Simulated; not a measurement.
## CH8BNSSi, SMILES BCS[SiH2]N: a single point from an input written key by key, step by step

Computed with the DFT code, driven from Python.

At the Python prompt:
```pycon
>>> import dft as az
>>> deck = {
...     "crystal": {
...         "periodic": [False, False, False],
...         "atoms": [
...             {"symbol": "B", "position_ang": [-1.0692, 2.0169, 1.2483]},
...             {"symbol": "C", "position_ang": [-0.7134, 0.8456, 0.2999]},
...             {"symbol": "S", "position_ang": [0.1003, -0.4161, 1.2863]},
...             {"symbol": "Si", "position_ang": [0.4702, -1.7805, -0.3425]},
...             {"symbol": "N", "position_ang": [1.6698, -1.1973, -1.4631]},
...             {"symbol": "H", "position_ang": [-0.2856, 2.6886, 1.8097]},
...             {"symbol": "H", "position_ang": [-2.2264, 2.3686, 1.3562]},
...             {"symbol": "H", "position_ang": [-1.5886, 0.4417, -0.1658]},
...             {"symbol": "H", "position_ang": [-0.0278, 1.2419, -0.4505]},
...             {"symbol": "H", "position_ang": [-0.8657, -1.9463, -1.0506]},
...             {"symbol": "H", "position_ang": [0.7949, -3.098, 0.217]},
...             {"symbol": "H", "position_ang": [1.3267, -0.3038, -1.863]},
...             {"symbol": "H", "position_ang": [2.4352, -0.896, -0.8672]},
...         ],
...     },
...     "basis": {"gaussian": {"orbitals": "cc-pVDZ"}},
...     "hamiltonian": {"xc": "r2scan"},
... }
>>> session = az.Session.from_dict(deck)
>>> report = session.plan(threads=1).execute().report
>>> for key in ("converged", "free_energy_ev", "reference_energy_ev", "n_frozen", "n_occupied", "n_virtual"):
...     print(f"{key:22s} {report[key]}")
...
converged              True
free_energy_ev         -22043.485410873345
reference_energy_ev    -22043.485410873345
n_frozen               0
n_occupied             [28, 28]
n_virtual              [90, 90]
>>> symbols = ["B", "C", "S", "Si", "N", "H", "H", "H", "H", "H", "H", "H", "H"]
>>> field = report["mean_field"]
>>> print("<S^2> =", round(abs(field["state"]["spin_squared"]), 4), " all-electron relativity setting:", field["relativity"])
<S^2> = 0.0  all-electron relativity setting: none
>>> print("passes:", field["passes"])
passes: {'evaluations': 16, 'products': 13}
>>> if "symmetry" in field:
...     print("occupied orbitals by irrep:", field["symmetry"]["occupied"])
...
occupied orbitals by irrep: [{'A': 28}, {'A': 28}]
```

Total energies depend on the basis set; only differences at equal settings carry meaning. The geometry is a force-field or estimated start, not a minimum of this method, and the basis set is short of its limit. It ran for 9.5 s on 1 thread of Arm Neoverse V2, on a shared host, peak memory 0.23 GiB.
